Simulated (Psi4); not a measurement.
# WO3 (tungsten trioxide) at B2PLYP/def2-SVPD (core potential, density fitting for correlation)

What is the energy change on altering one bond length of WO3 (tungsten trioxide) at B2PLYP/def2-SVPD (core potential, density fitting for correlation)? 

The calculation is run with Psi4 1.11.

**1. The system as given**

WO3 has 4 atoms, charge 0, and is taken as a singlet. SMILES: `[O]=[W](=[O])=[O]`. The shape is that of a PBE0-D4/def2-TZVP optimisation.

Bond lengths: O1–W2 1.716 Å, W2–O3 1.716 Å, W2–O4 1.716 Å. Angles: O1–W2–O3 107.5°, O1–W2–O4 107.5°, O3–W2–O4 107.5°.

**2. The energy at B2PLYP/def2-SVPD (core potential, density fitting for correlation)**

File o3w.inp:

```
memory 1.6 GB

molecule geom {
  0 1
  O     -0.44880995     0.50115537     2.93852412
  W     -0.69239565    -0.53611530    -0.12321014
  O      2.02521949    -2.16052388    -0.81995217
  O     -0.77894511     2.08153333    -2.03391223
  units bohr
  symmetry c1
  no_reorient
  no_com
}

set globals {
  basis def2-SVPD
  puream true
  e_convergence 1e-09
  d_convergence 1e-08
  scf_type pk
  dft_radial_points 99
  dft_spherical_points 590
  num_frozen_docc 3
}

energy_value = energy('b2plyp')
```

Launch:

```bash
psi4 o3w.inp o3w.out -n 1
```

o3w.out:

```text
[...]
    !!!  WARNING: ECP capability is in beta. Please check occupations closely.  !!!
[...]
  Running in c1 symmetry.
[...]
  Nuclear repulsion =  140.368928882041814
[...]
  Multiplicity = 1
[...]
  Nalpha       = 19
  Nbeta        = 19
[...]
    Number of basis functions: 104
[...]
   @RKS iter   1:  -290.97905542458250   -3.60375e-01   1.45977e-02 DIIS/ADIIS
[...]
   @RKS iter  16:  -292.00407427318254   -4.09273e-12   4.73897e-09 DIIS
[...]
    Orbital Energies [Eh]
    ---------------------
    Doubly Occupied:
       1A    -19.765030     2A    -19.765027     3A    -19.765017
       4A     -3.303925     5A     -1.894831     6A     -1.894820
       7A     -1.886541     8A     -1.068306     9A     -1.045349
      10A     -1.045339    11A     -0.519626    12A     -0.519622
      13A     -0.492953    14A     -0.486137    15A     -0.486121
      16A     -0.418819    17A     -0.393926    18A     -0.393921
      19A     -0.389400
[...]
  @RKS Final Energy:  -292.00407427318254
   => Energetics <=
    Nuclear Repulsion Energy =            140.3689288820418142
    One-Electron Energy =                -702.2466253486646792
    Two-Electron Energy =                 285.8335622479678477
    DFT Exchange-Correlation Energy =     -15.9599400545275181
    Empirical Dispersion Energy =           0.0000000000000000
    VV10 Nonlocal Energy =                  0.0000000000000000
    Total Energy =                       -292.0040742731825389
[...]
 Multipole Moments:
 ------------------------------------------------------------------------------------
     Multipole            Electronic (a.u.)      Nuclear  (a.u.)        Total (a.u.)
 ------------------------------------------------------------------------------------
 L = 1.  Multiply by 2.5417464519 to convert [e a0] to [Debye]
 Dipole X            :          1.3667699           -3.3138237           -1.9470537
 Dipole Y            :          2.7529355           -4.1282956           -1.3753602
 Dipole Z            :          0.7400317           -1.0476642           -0.3076325
 Magnitude           :                                                    2.4035956
[...]
```

It took 11 s on 1 thread of Intel Xeon 6975P-C (Granite Rapids), shared host; peak memory 0.64 GiB.

**3. The distorted shape at the same level**

File o3w.xyz:

```xyz
4
O3W
O     -0.668958     0.523097     1.665617
W     -0.797858    -0.025803     0.045417
O      1.071700    -1.143300    -0.433900
O     -0.843658     1.359397    -0.965683
```

File run.py:

```python
import numpy as np
from ase.calculators.psi4 import Psi4
from ase.io import read

a = read('o3w.xyz')
calc = Psi4(atoms=a, method='b2plyp', basis='def2-SVPD', memory='1600MB', num_threads=1, charge=0, multiplicity=1, label='psi4-calc', reference='rks')
calc.psi4.set_options({'puream': True, 'e_convergence': 1e-09, 'd_convergence': 1e-08, 'scf_type': 'pk', 'dft_radial_points': 99, 'dft_spherical_points': 590, 'num_frozen_docc': 3})
a.calc = calc

print(f'energy: {a.get_potential_energy():.6f} eV')
```

Launch:

```bash
python run.py
```

psi4-calc.dat:

```text
[...]
    !!!  WARNING: ECP capability is in beta. Please check occupations closely.  !!!
[...]
  Running in c1 symmetry.
[...]
  Nuclear repulsion =  129.105406971355535
[...]
  Multiplicity = 1
[...]
  Nalpha       = 19
  Nbeta        = 19
[...]
    Number of basis functions: 104
[...]
   @RKS iter   1:  -290.53276495222553   -2.05538e-01   1.56832e-02 DIIS/ADIIS
[...]
   @RKS iter  22:  -291.88406656749208   -3.69482e-12   7.00648e-09 DIIS
[...]
    Orbital Energies [Eh]
    ---------------------
    Doubly Occupied:
       1A    -19.809487     2A    -19.809470     3A    -19.763319
       4A     -3.335034     5A     -1.928201     6A     -1.919565
       7A     -1.894295     8A     -1.096142     9A     -1.080728
      10A     -0.981945    11A     -0.543405    12A     -0.531500
      13A     -0.499128    14A     -0.488516    15A     -0.477295
      16A     -0.428229    17A     -0.390769    18A     -0.357821
      19A     -0.337398
[...]
  @RKS Final Energy:  -291.88406656749208
   => Energetics <=
    Nuclear Repulsion Energy =            129.1054069713555350
    One-Electron Energy =                -679.2790416709765395
    Two-Electron Energy =                 274.1385679870258514
    DFT Exchange-Correlation Energy =     -15.8489998548968511
    Empirical Dispersion Energy =           0.0000000000000000
    VV10 Nonlocal Energy =                  0.0000000000000000
    Total Energy =                       -291.8840665674920842
[...]
 Multipole Moments:
 ------------------------------------------------------------------------------------
     Multipole            Electronic (a.u.)      Nuclear  (a.u.)        Total (a.u.)
 ------------------------------------------------------------------------------------
 L = 1.  Multiply by 2.5417464519 to convert [e a0] to [Debye]
 Dipole X            :        -22.2599418           19.8499876           -2.4099543
 Dipole Y            :         -9.0846906            8.3012793           -0.7834113
 Dipole Z            :         -1.4080965            1.3193252           -0.0887713
 Magnitude           :                                                    2.5356445
[...]
```

The script printed:

```text
energy: -7953.283855 eV
```

Run time: 13 s. Hardware: 1 thread of Intel Xeon 6975P-C (Granite Rapids), shared host; peak memory 0.65 GiB.

**4. What came out**

At B2PLYP/def2-SVPD (core potential, density fitting for correlation), 3 core orbitals frozen:

| quantity | value |
| --- | --- |
| first shape: total energy | -292.36149 Eh |
| first shape: HOMO energy (SCF part's orbitals) | -10.60 eV |
| first shape: LUMO energy (SCF part's orbitals) | -4.09 eV |
| first shape: HOMO–LUMO gap (SCF part's orbitals) | 6.51 eV |
| distorted shape: total energy | -292.27779 Eh |
| distorted shape: HOMO energy (SCF part's orbitals) | -9.18 eV |
| distorted shape: LUMO energy (SCF part's orbitals) | -4.58 eV |
| distorted shape: HOMO–LUMO gap (SCF part's orbitals) | 4.60 eV |
| energy change with the W2–O3 bond stretched from 1.716 to 2.230 Å | 2.278 eV |

With the W2–O3 bond stretched from 1.716 to 2.230 Å the energy rises by 2.28 eV (53 kcal/mol). The first shape isn't relaxed at this level, so the change isn't measured from a minimum.
